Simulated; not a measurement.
# BeF2: the cost of one run

Program: an electronic-structure code. Level of theory: DFT PBE, scalar-relativistic, plane waves, PAW. These are calculated values, not measurements.

### Step 1. The system as given

It takes space group P4_2/mnm (No. 136, tetragonal). The conventional cell has a = 5.282 Å, b = 5.282 Å, c = 3.402 Å, α = 90.00°, β = 90.00°, γ = 90.00°. Be (site symmetry mmm) has 6 F at 2.23 to 2.29 Å as nearest neighbours. Around F (site symmetry m2m) lie 3 Be at 2.23 to 2.29 Å.

As a file:

```
Be F
1.0
     5.28235    0.00000    0.00000
     0.00000    5.28235    0.00000
     0.00000    0.00000    3.40237
Be F
2 4
Cartesian
  0.0000 0.0000 0.0000
  2.6412 2.6412 1.7012
  1.6164 1.6164 0.0000
  1.0248 4.2576 1.7012
  3.6660 3.6660 0.0000
  4.2576 1.0248 1.7012
```

(A quick probe on a coarse mesh, which set the mesh and smearing, is not shown.)

### Step 3. Coarse relaxation

Input file input.yaml:

```yaml
crystal:
  lattice:
    - [5.28235101, 0.0, 0.0]
    - [0.0, 5.28235101, 0.0]
    - [0.0, 0.0, 3.4023675748]
  atoms:
    - { symbol: Be, position: [0.0, 0.0, 0.0] }
    - { symbol: Be, position: [0.5, 0.5, 0.5] }
    - { symbol: F, position: [0.306, 0.306, 0.0] }
    - { symbol: F, position: [0.194, 0.806, 0.5] }
    - { symbol: F, position: [0.694, 0.694, 0.0] }
    - { symbol: F, position: [0.806, 0.194, 0.5] }
basis:
  ecutwfc: 420
kpoints:
  mp_grid: { grid: [4, 4, 6] }
hamiltonian:
  xc: pbe
scf:
  occupations: { method: gaussian, width: 0.1 }
  lower_state_search: "off"
output:
  forces: true
  stress: true
  eigenvalues: true
relax:
  adjacent_minimum: "off"
  f_tol: 0.04
  max_steps: 70
  cell: { stress_tol: 0.4 }
```

On the command line:

```bash
$ dft run input.yaml --threads 1 --pin off --max-ram 2560MiB --backend cpu --events-out ev --progress --plain --runs-dir out
```

Q: Estimate wall time and peak memory on 1 thread of Arm Neoverse V2, shared host.

About 29 s, with a peak of 0.34 GiB.
